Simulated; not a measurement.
# ZnHgO2: from a guess to a relaxed structure, part 3 of 3

Where does this trial cell of ZnHgO2 go when cell and atoms are let free?

DFT PBE, scalar-relativistic, plane waves, PAW. Earlier steps stand in the parts before.

### 4 Relaxation on the finer mesh

The end of the coarse run is made exact in the group found at a tolerance of 0.06 Å and reduced to its primitive cell.

Contents of input.yaml:

```yaml
crystal:
  lattice:
    - [0.0, 4.7561824797, 4.7561824797]
    - [4.7561824797, 0.0, 4.7561824797]
    - [4.7561824797, 4.7561824797, 0.0]
  atoms:
    - { symbol: Zn, position: [0.75, 0.75, 0.75] }
    - { symbol: Zn, position: [0.5, 0.5, 0.5] }
    - { symbol: Hg, position: [0.25, 0.25, 0.25] }
    - { symbol: Hg, position: [0.0, 0.0, 0.0] }
    - { symbol: O, position: [0.125, 0.125, 0.125] }
    - { symbol: O, position: [0.125, 0.125, 0.625] }
    - { symbol: O, position: [0.125, 0.625, 0.125] }
    - { symbol: O, position: [0.625, 0.125, 0.125] }
basis:
  ecutwfc: 420
kpoints:
  mp_grid: { grid: [8, 8, 8] }
hamiltonian:
  xc: pbe
scf:
  occupations: { method: gaussian, width: 0.1 }
output:
  forces: true
  stress: true
  eigenvalues: true
relax:
  adjacent_minimum: "off"
  f_tol: 0.01
  max_steps: 80
  cell: { stress_tol: 0.05 }
```

Command:

```console
dft run input.yaml --threads 1 --pin off --max-ram 2560MiB --backend cpu --events-out ev --progress --plain --runs-dir out
```

The program printed:

```text
Warning: RAYON_NUM_THREADS=1 ignored (pool sized by the plan → 1); use --threads N
Engine: dft, x86_64-unknown-linux-gnu
Pseudopotentials: kind: paw
Pseudopotential: Zn, paw, valence charge 12, recommended cutoff 420 eV (normal), Zn.paw
Pseudopotential: Hg, paw, valence charge 20, recommended cutoff 420 eV (normal), Hg.paw
Pseudopotential: O, paw, valence charge 6, recommended cutoff 420 eV (normal), O.paw
Functional definition: PBE
  parameter kappa = 0.804
  parameter beta = 0.06672455060314922
  exchange = pbe_x(kappa = kappa, mu = beta*pi^2/3)
  correlation = pbe_c(beta = beta)
Crystal: 8 atoms, lattice volume = 215.182 Å³
Basis set: ecut = 420 eV, 4279 PW (Γ), exchange–correlation on 90×90×90 points (8 copies of the dense FFT grid, shifted against one another)
Bands: 53, of which v1, the nominal top of the filled ones, is band 44 counted from 1 (43 counted from 0)
Symmetry: 48 space group operations
Space group: Fd-3m (ITA 227), of the structure as read, at distance tolerance 6.0e-5 Å
k-points: 29 of 512
Non-local potential: Zn, projectors of the file, l = 0: 2, l = 1: 2, l = 2: 3, l = 3: 1
Non-local potential: Hg, projectors of the file, l = 0: 3, l = 1: 2, l = 2: 2, l = 3: 1
Non-local potential: O, projectors of the file, l = 0: 2, l = 1: 2, l = 2: 1
PAW form: soft (Blöchl's): semilocal exchange-correlation on the pseudo side does not see the compensation charge
PAW one-centre angular grid: Zn, 590 points (default); XC on 64 Gauss nodes
PAW one-centre angular grid: Hg, 590 points (default); XC on 64 Gauss nodes
PAW one-centre angular grid: O, 110 points (default); XC on 64 Gauss nodes
Initial density: superposition of atomic densities (neutral atoms: chi_scale 0, normalization atom), corrected by the library's trained network
Initial wavefunctions: pseudopotential atomic-orbital guess
Functional: x = pbe(κ = 0.804, μ = 0.2195149727645171), c = pbe(β = 0.06672455060314922)
SCF iter   1: F=—  HF=-36518.507099 eV  |F-HF|=—  |Δ(HF+E_count)|=         —  Δρ=1.52e-2  dr2=1.61e0  ethr=1.77e-3  ⟨swp⟩=6.3  Hψ=5943  notcnv=0  defer=26
preconditioner: auto → LDOS  [metal: Δε(μ)=0.039 eV  Ē_g=9.293 eV  σ=0.100 eV  W_gap=0.21  n_scr=58 (ndim 8)  ℏωp=21.5 eV  f_vac=0.282  D(μ)=4.55/eV (n_scr^D=26)  β→1.0]
SCF iter   2: F=—  HF=-36519.822820 eV  |F-HF|=—  |Δ(HF+E_count)|=    1.32e0  Δρ=5.66e-2  dr2=1.96e1  ethr=1.77e-3  ⟨swp⟩=3.0  Hψ=2664  notcnv=0  defer=71  recentre
SCF iter   3: F=—  HF=-36518.312702 eV  |F-HF|=—  |Δ(HF+E_count)|=    1.51e0  Δρ=8.34e-3  dr2=4.88e-1  ethr=1.77e-3  ⟨swp⟩=2.9  Hψ=2711  notcnv=0  defer=64
SCF iter   4: F=—  HF=-36518.286172 eV  |F-HF|=—  |Δ(HF+E_count)|=   2.65e-2  Δρ=6.05e-3  dr2=2.39e-1  ethr=5.55e-4  ⟨swp⟩=2.0  Hψ=1850  notcnv=0  defer=77
SCF iter   5: F=—  HF=-36518.270033 eV  |F-HF|=—  |Δ(HF+E_count)|=   1.61e-2  Δρ=3.09e-4  dr2=3.38e-4  ethr=2.71e-4  ⟨swp⟩=1.0  Hψ=1460  notcnv=0  defer=77
SCF iter   6: F=—  HF=-36518.270912 eV  |F-HF|=—  |Δ(HF+E_count)|=   8.80e-4  Δρ=1.27e-3  dr2=1.01e-2  ethr=3.84e-7  ⟨swp⟩=2.1  Hψ=2333  notcnv=0  defer=77
SCF iter   7: F=—  HF=-36518.270606 eV  |F-HF|=—  |Δ(HF+E_count)|=   3.06e-4  Δρ=8.96e-4  dr2=5.40e-3  ethr=3.84e-7  ⟨swp⟩=1.4  Hψ=1476  notcnv=0  defer=77
SCF iter   8: F=—  HF=-36518.270271 eV  |F-HF|=—  |Δ(HF+E_count)|=   3.35e-4  Δρ=3.94e-4  dr2=1.01e-3  ethr=3.84e-7  ⟨swp⟩=2.0  Hψ=2026  notcnv=0  defer=77
SCF iter   9: F=—  HF=-36518.270208 eV  |F-HF|=—  |Δ(HF+E_count)|=   6.31e-5  Δρ=1.30e-4  dr2=9.98e-5  ethr=3.84e-7  ⟨swp⟩=1.0  Hψ=1460  notcnv=0  defer=77
SCF iter  10: F=—  HF=-36518.270162 eV  |F-HF|=—  |Δ(HF+E_count)|=   4.64e-5  Δρ=2.11e-5  dr2=1.56e-6  ethr=1.13e-7  ⟨swp⟩=1.0  Hψ=1505  notcnv=0  defer=77
SCF iter  11: F=-36518.270161 eV  HF=-36518.270161 eV  |F-HF|=1.10e-8  |Δ(HF+E_count)|=   1.25e-7  Δρ=1.90e-6  dr2=1.49e-8  ethr=1.14e-10  ⟨swp⟩=9.6  Hψ=7202  notcnv=0
SCF 1 converged in 11 iterations: F = -36518.270161 eV  dr2 = 1.49e-8
relax step   1: F+E_penalty+E_count = -36518.27016149 eV  Δ(F+E_penalty+E_count) = +0.000e0 eV  max|allowed force component| = 3.643e-17 eV/Å  Δτ_max = 0.0000 Å  P = +0.097 GPa  Ω = 215.182 Å³  (11 SCF iters, dr2 threshold 1.00e-7 eV, accepted)
Crystal: 8 atoms, lattice volume = 215.500 Å³
Initial density: handed on by an earlier stage of this run
Initial wavefunctions: those handed on with the density
iter 1 solved again at ethr=2.80e-7 eV; its pass at ethr=3.10e-3 eV (dr2=2.46e-4 eV) is discarded
SCF iter   1: F=—  HF=-36518.269849 eV  |F-HF|=—  |Δ(HF+E_count)|=         —  Δρ=1.97e-4  dr2=2.83e-4  ethr=2.80e-7  ⟨swp⟩=2.7  Hψ=6106  notcnv=0
preconditioner: auto → LDOS  [metal: Δε(μ)=0.018 eV  Ē_g=9.301 eV  σ=0.100 eV  W_gap=0.10  n_scr=58 (ndim 8)  ℏωp=21.5 eV  f_vac=0.277  D(μ)=12.54/eV (n_scr^D=136)  β→1.0]
SCF iter   2: F=—  HF=-36518.269840 eV  |F-HF|=—  |Δ(HF+E_count)|=   9.20e-6  Δρ=1.05e-4  dr2=1.74e-5  ethr=2.80e-7  ⟨swp⟩=1.0  Hψ=1537  notcnv=0
SCF iter   3: F=—  HF=-36518.269787 eV  |F-HF|=—  |Δ(HF+E_count)|=   5.33e-5  Δρ=1.12e-4  dr2=3.75e-5  ethr=1.98e-8  ⟨swp⟩=2.0  Hψ=2210  notcnv=0
SCF iter   4: F=—  HF=-36518.269777 eV  |F-HF|=—  |Δ(HF+E_count)|=   1.03e-5  Δρ=3.70e-5  dr2=2.98e-6  ethr=1.98e-8  ⟨swp⟩=2.0  Hψ=2180  notcnv=0
SCF iter   5: F=—  HF=-36518.269776 eV  |F-HF|=—  |Δ(HF+E_count)|=   6.14e-7  Δρ=1.97e-5  dr2=1.13e-6  ethr=3.38e-9  ⟨swp⟩=2.0  Hψ=1834  notcnv=0
SCF iter   6: F=—  HF=-36518.269776 eV  |F-HF|=—  |Δ(HF+E_count)|=   2.05e-7  Δρ=4.68e-6  dr2=6.95e-8  ethr=1.28e-9  ⟨swp⟩=2.6  Hψ=2548  notcnv=0
SCF iter   7: F=-36518.269776 eV  HF=-36518.269776 eV  |F-HF|=8.95e-10  |Δ(HF+E_count)|=   9.20e-9  Δρ=8.64e-7  dr2=2.99e-9  ethr=2.65e-11  ⟨swp⟩=4.0  Hψ=5069  notcnv=0
SCF 2 converged in 7 iterations: F = -36518.269776 eV  dr2 = 2.99e-9
relax step   2: F+E_penalty+E_count = -36518.26977569 eV  Δ(F+E_penalty+E_count) = +3.858e-4 eV  max|allowed force component| = 1.784e-16 eV/Å  Δτ_max = 0.0000 Å  P = +0.038 GPa  Ω = 215.500 Å³  energy of the carried Pulay correction = -5.193e-4 eV  (7 SCF iters, dr2 threshold 2.33e-8 eV, accepted)
Initial wavefunctions: pseudopotential atomic-orbital guess (no wavefunctions were taken with the density)
iter 1 solved again at ethr=1.25e-6 eV; its pass at ethr=3.10e-3 eV (dr2=1.10e-3 eV) is discarded
SCF iter   1: F=—  HF=-36518.261572 eV  |F-HF|=—  |Δ(HF+E_count)|=         —  Δρ=2.67e-4  dr2=1.37e-5  ethr=1.25e-6  ⟨swp⟩=3.0  Hψ=9027  notcnv=0
preconditioner: auto → LDOS  [metal: Δε(μ)=0.019 eV  Ē_g=9.302 eV  σ=0.100 eV  W_gap=0.10  n_scr=58 (ndim 8)  ℏωp=21.5 eV  f_vac=0.277  D(μ)=12.49/eV (n_scr^D=136)  β→1.0]
SCF iter   2: F=—  HF=-36518.270420 eV  |F-HF|=—  |Δ(HF+E_count)|=   8.85e-3  Δρ=4.37e-5  dr2=6.88e-6  ethr=1.56e-8  ⟨swp⟩=2.0  Hψ=2607  notcnv=0
SCF iter   3: F=—  HF=-36518.270270 eV  |F-HF|=—  |Δ(HF+E_count)|=   1.51e-4  Δρ=2.60e-5  dr2=2.97e-6  ethr=7.82e-9  ⟨swp⟩=2.0  Hψ=1890  notcnv=0
SCF iter   4: F=—  HF=-36518.270254 eV  |F-HF|=—  |Δ(HF+E_count)|=   1.61e-5  Δρ=1.96e-5  dr2=6.65e-7  ethr=3.37e-9  ⟨swp⟩=2.0  Hψ=1840  notcnv=0
SCF iter   5: F=—  HF=-36518.270278 eV  |F-HF|=—  |Δ(HF+E_count)|=   2.44e-5  Δρ=2.90e-6  dr2=1.11e-8  ethr=7.56e-10  ⟨swp⟩=2.0  Hψ=2203  notcnv=0
SCF iter   6: F=—  HF=-36518.270278 eV  |F-HF|=—  |Δ(HF+E_count)|=   2.70e-7  Δρ=8.76e-7  dr2=2.92e-9  ethr=1.26e-11  ⟨swp⟩=2.0  Hψ=2180  notcnv=0
SCF iter   7: F=—  HF=-36518.270278 eV  |F-HF|=—  |Δ(HF+E_count)|=  6.91e-10  Δρ=5.87e-7  dr2=8.27e-10  ethr=3.31e-12  ⟨swp⟩=2.1  Hψ=1929  notcnv=0
SCF iter   8: F=—  HF=-36518.270278 eV  |F-HF|=—  |Δ(HF+E_count)|=  5.09e-11  Δρ=2.14e-7  dr2=1.28e-10  ethr=1.00e-12  ⟨swp⟩=2.6  Hψ=2413  notcnv=0
SCF iter   9: F=-36518.270278 eV  HF=-36518.270278 eV  |F-HF|=7.28e-12  |Δ(HF+E_count)|=    0.00e0  Δρ=8.64e-8  dr2=2.59e-11  ethr=1.00e-12  ⟨swp⟩=4.0  Hψ=4891  notcnv=0
SCF 3 converged in 9 iterations: F = -36518.270278 eV  dr2 = 2.59e-11
relax step   3: F+E_penalty+E_count = -36518.27027825 eV  Δ(F+E_penalty+E_count) = -5.026e-4 eV  max|allowed force component| = 1.911e-16 eV/Å  Δτ_max = 0.0000 Å  P = +0.041 GPa  Ω = 215.500 Å³  stress off target by 4.14e-2 GPa  SCF on the basis re-selected at this cell (its energy is not comparable with the rows above)  (9 SCF iters)
basis re-selected at this cell: Δ(F+E_penalty+E_count) = -5.026e-4 eV, ΔP = +0.004 GPa vs the last step (what re-selecting the basis moved, of the pressure what is left beyond the Pulay correction that the steps carried, after the strain that the cell walked since its last selection, with what the two solves' SCF thresholds leave and, on support functions, any second-order correction that the steps lacked; it is no measure of the basis error at this ecutwfc). This SCF's stress stands 4.14e-2 GPa from its target on what of the cell is left free (relax.cell.stress_tol is 5.00e-2 GPa) and its largest allowed force component is 1.91e-16 eV/Å (relax.f_tol is 1.00e-2 eV/Å): within both
SCF converged after 9 iterations
Free energy (F): -36518.270278 eV
Harris-Foulkes:  -36518.270278 eV  (|F-HF|=7.28e-12)
Internal energy: -36518.207920 eV  (E = F + TS)
E sigma→0 (E₀):  -36518.239099 eV
Entropy (-TS):   -0.062358 eV (-7.795 meV/atom)
Fermi energy:    2.067842 eV
--- Per-component energies (eV) ---
  E_band       = -1424.953769
  E_kinetic    = 2141.246035
  E_local      = -14592.636441  (includes V_loc(G=0)·N_el)
  E_nonlocal   = 1569.799239
  E_hartree    = 6124.452575
  E_xc         = -995.159213
  E_vxc        = -983.765327  (∫ρ·V_xc dr)
  E_paw        = -24170.482602  (= ΣΔE_a)
  E_vpaw       = -1808.512756  (= ΣTr[D̂ρ^β])
  E_aug_tail   = 0.010604  (compensation charges beyond the density's cutoff)
  E_ewald      = -6595.438118
  E_smearing   = -0.062358  (= −TS)
  E_closure    = -0.000000  (closes the sum)
  Σ components = -36518.270278   (vs F -36518.270278, Δ=0.00e0)
--- Forces (eV/Å), atoms counted from 1 ---
  atom   1  Zn     0.00000000     0.00000000     0.00000000
  atom   2  Zn    -0.00000000    -0.00000000    -0.00000000
  atom   3  Hg     0.00000000     0.00000000     0.00000000
  atom   4  Hg    -0.00000000    -0.00000000    -0.00000000
  atom   5  O     -0.00000000    -0.00000000    -0.00000000
  atom   6  O     -0.00000000     0.00000000     0.00000000
  atom   7  O      0.00000000    -0.00000000     0.00000000
  atom   8  O      0.00000000    -0.00000000    -0.00000000
  max |Σ_I F_I| component: 2.54e-17 eV/Å
--- Stress (GPa, compression-positive) ---
        0.041431       0.000000       0.000000
        0.000000       0.041431       0.000000
        0.000000       0.000000       0.041431
  P = ⅓ Tr σ = 0.0414 GPa (0.414 kbar)
--- Band table (eV; the first three rows and the last of 29) ---
  k-point 0: bands = ["-112.0428", "-112.0428", "-60.4952", "-60.4952", "-60.4952", "-60.4949", "-60.4949", "-60.4949", "-14.9625", "-14.6439", "-14.6439", "-14.6439", "-5.3663", "-5.3663", "-5.3663", "-4.2840", "-4.2840", "-4.2596", "-3.6898", "-3.6898", "-3.1658", "-3.1658", "-3.1658", "-3.1426", "-3.1426", "-3.1291", "-3.1291", "-3.1291", "-3.1237", "-3.1237", "-3.0615", "-3.0615", "-3.0615", "-0.4631", "-0.4631", "-0.4631", "0.4637", "1.1439", "1.1439", "1.1439", "1.6998", "1.6998", "2.4142", "2.5721", "2.5721", "2.5721", "4.2808", "6.3015", "6.3015", "6.3015", "7.8668", "7.8668", "7.8668"]
  k-point 1: bands = ["-112.0428", "-112.0428", "-60.4952", "-60.4952", "-60.4951", "-60.4949", "-60.4949", "-60.4949", "-14.9538", "-14.6532", "-14.6439", "-14.6439", "-5.3628", "-5.3628", "-5.3485", "-4.3512", "-4.2708", "-4.2708", "-3.7098", "-3.7098", "-3.1685", "-3.1685", "-3.1522", "-3.1420", "-3.1420", "-3.1348", "-3.1336", "-3.1336", "-3.1238", "-3.1238", "-3.0715", "-3.0715", "-2.9547", "-0.4640", "-0.4081", "-0.4081", "0.5187", "1.1444", "1.1487", "1.1487", "1.6766", "1.6766", "2.3357", "2.3432", "2.5383", "2.5383", "4.4852", "6.3037", "6.3037", "6.3788", "7.8253", "7.8828", "7.8828"]
  k-point 2: bands = ["-112.0428", "-112.0428", "-60.4952", "-60.4952", "-60.4951", "-60.4949", "-60.4949", "-60.4949", "-14.9301", "-14.6784", "-14.6439", "-14.6439", "-5.3543", "-5.3543", "-5.2966", "-4.5438", "-4.2331", "-4.2331", "-3.7665", "-3.7665", "-3.1786", "-3.1786", "-3.1540", "-3.1457", "-3.1457", "-3.1393", "-3.1393", "-3.1280", "-3.1252", "-3.1252", "-3.0869", "-3.0869", "-2.7179", "-0.4301", "-0.2698", "-0.2698", "0.5996", "1.1451", "1.1607", "1.1607", "1.6077", "1.6077", "1.9415", "2.1619", "2.4594", "2.4594", "4.7566", "6.3102", "6.3102", "6.5748", "7.8096", "7.9090", "7.9090"]
  k-point 28: bands = ["-112.0428", "-112.0428", "-60.4952", "-60.4952", "-60.4950", "-60.4950", "-60.4948", "-60.4948", "-14.8060", "-14.8060", "-14.6440", "-14.6440", "-5.3167", "-5.3167", "-5.0365", "-5.0365", "-4.0377", "-4.0377", "-4.0053", "-4.0053", "-3.3185", "-3.3185", "-3.1557", "-3.1557", "-3.1364", "-3.1364", "-3.1351", "-3.1351", "-3.1326", "-3.1326", "-3.1217", "-3.1217", "-1.3954", "-1.3954", "0.4338", "0.4338", "0.7249", "0.7249", "1.1410", "1.1410", "1.4102", "1.4102", "1.8387", "1.8387", "2.0717", "2.0717", "5.3593", "5.3593", "7.2933", "7.2933", "7.3198", "7.3198", "8.8330"]
--- Relaxed structure (2 steps of the walk, 2 accepted, 1 SCFs on fresh bases) ---
  F+E_penalty+E_count = -36518.27027825 eV   max|allowed force component| = 1.911e-16 eV/Å   (the final SCF, on the basis selected at the relaxed cell)
  cell:  # Å, volume = 215.5002 Å³
    - [7.961518801399359e-35, 4.758527419213263, 4.758527419213263]
    - [4.758527419213263, 1.2738430082238974e-35, 4.758527419213263]
    - [4.758527419213263, 4.758527419213263, 9.235361809623258e-35]
  atoms:
    - { symbol: Zn, position: [0.75, 0.75, 0.75] }
    - { symbol: Zn, position: [0.5, 0.5, 0.5] }
    - { symbol: Hg, position: [0.25, 0.25, 0.25] }
    - { symbol: Hg, position: [4.4684866389330575e-36, 9.503772468055267e-36, -1.9205265583850935e-35] }
    - { symbol: O, position: [0.125, 0.125, 0.125] }
    - { symbol: O, position: [0.125, 0.125, 0.6250000000000001] }
    - { symbol: O, position: [0.125, 0.6250000000000001, 0.12499999999999994] }
    - { symbol: O, position: [0.6250000000000001, 0.125, 0.12499999999999994] }
```

It took 2.1 min on 1 thread of AMD EPYC (Zen 3), shared host; peak memory 0.63 GiB.

Relaxation path:

```csv
step,E - E(step 1) (eV/cell),largest force component (eV/Å),pressure (GPa),volume (Å³)
1,0.0000,0.0000,0.10,215.18
2,0.0004,0.0000,0.04,215.50
3,-0.0001,0.0000,0.04,215.50
```

Step 1 is the start. Step 3 repeats the geometry before it on a plane-wave basis chosen anew for that cell, so its energy need not be comparable with the rows above.

Lengths and angles in the start's conventional setting:

|  | before | after | change |
| --- | --- | --- | --- |
| a (Å) | 9.512 | 9.517 | 0.0 % |
| b (Å) | 9.512 | 9.517 | 0.0 % |
| c (Å) | 9.512 | 9.517 | 0.0 % |
| volume (Å³/atom) | 26.90 | 26.94 | +0.1 % |
| shortest distance (Å) | 2.059 | 2.061 | 0.0 % |
| space group (0.01 Å) | Fd-3m | Fd-3m | same |

Forces and stress were held to the start's 48 operations: a distortion of lower symmetry was not tested.

### 5 Changed: mp_grid.shift [0.5, 0.5, 0.5]

Changes to input.yaml since step 4:

```diff
@@ -17,3 +17,3 @@
 kpoints:
-  mp_grid: { grid: [8, 8, 8] }
+  mp_grid: { grid: [8, 8, 8], shift: [0.5, 0.5, 0.5] }
 hamiltonian:
@@ -24,4 +24,4 @@
   forces: true
+  eigenvalues: true
   stress: true
-  eigenvalues: true
 relax:
```

Command:

```console
dft run input.yaml --threads 1 --pin off --max-ram 2560MiB --backend cpu --events-out ev --progress --plain --runs-dir out
```

The program printed, shortened:

```text
Warning: crystal.symmetry: narrowed to the stabiliser of the k-point mesh — unitary ops 48 → 12; excluded 36 operations that carry a point of the 8×8×8 mesh (shift [0.5, 0.5, 0.5]) off the mesh (the run samples exactly the mesh kpoints.mp_grid names, as under crystal.symmetry.detect: [...]
Warning: RAYON_NUM_THREADS=1 ignored (pool sized by the plan → 1); use --threads N
[...]
Pseudopotentials: kind: paw
Pseudopotential: Zn, paw, valence charge 12, recommended cutoff 420 eV (normal), Zn.paw
Pseudopotential: Hg, paw, valence charge 20, recommended cutoff 420 eV (normal), Hg.paw
[...]
    - [4.758452465250749, 4.758452465250749, -5.398098706457357e-5]
  atoms:
    - { symbol: Zn, position: [0.7499961353783414, 0.7499961353783414, 0.7499961353783412] }
    - { symbol: Zn, position: [0.5000038646216587, 0.5000038646216587, 0.5000038646216589] }
    - { symbol: Hg, position: [0.2500027059475677, 0.2500027059475677, 0.2500027059475678] }
    - { symbol: Hg, position: [-2.705947567701418e-6, -2.705947567701418e-6, -2.705947567701418e-6] }
    - { symbol: O, position: [0.125, 0.125, 0.12499999999999996] }
    - { symbol: O, position: [0.125, 0.125, 0.6250000000000002] }
    - { symbol: O, position: [0.125, 0.6250000000000002, 0.125] }
    - { symbol: O, position: [0.6250000000000002, 0.125, 0.125] }
```

Run time: 4.5 min. Hardware: 1 thread of AMD EPYC (Zen 3), shared host; peak memory 0.81 GiB.

```tsv
run	ending	energy change	pressure (GPa)	gap (eV)	force (eV/Å)	cycles	time
step 4	converged	0	0.0	0.00	0.00	-	2.1 min
variant	converged	-0.1 meV/atom	0.0	0.00	0.00	-	4.5 min
```

Changing the k-point mesh leaves the energy as it was (-0.1 meV/atom). Cost: 4.5 min against 2.1 min.

### 6 Summary of results

The summary covers parts 1 to 3. Changes of volume or cell count from the first structure of part 1.

| quantity | value |
| --- | --- |
| symmetry at the end (tolerance 0.05 Å) | space group Fd-3m (No. 227) |
| conventional cell | a = 9.517 Å, b = 9.517 Å, c = 9.517 Å, α = 90.00°, β = 90.00°, γ = 90.00° |
| volume | 26.94 Å³/atom |
| energy over the elements (uncorrected; H, N, O, F and Cl as molecules) | +0.82 eV/atom |
| gap on the mesh | none (metal) |

What this shows: The space group Fd-3m (No. 227) is kept, and the volume per atom grows by 69.5 % from the first guess. The formation energy is positive, so the separate elements lie lower. No finished test with a distortion of lower symmetry is shown, so the end may be a saddle point. Spin-orbit coupling is left out for Hg.
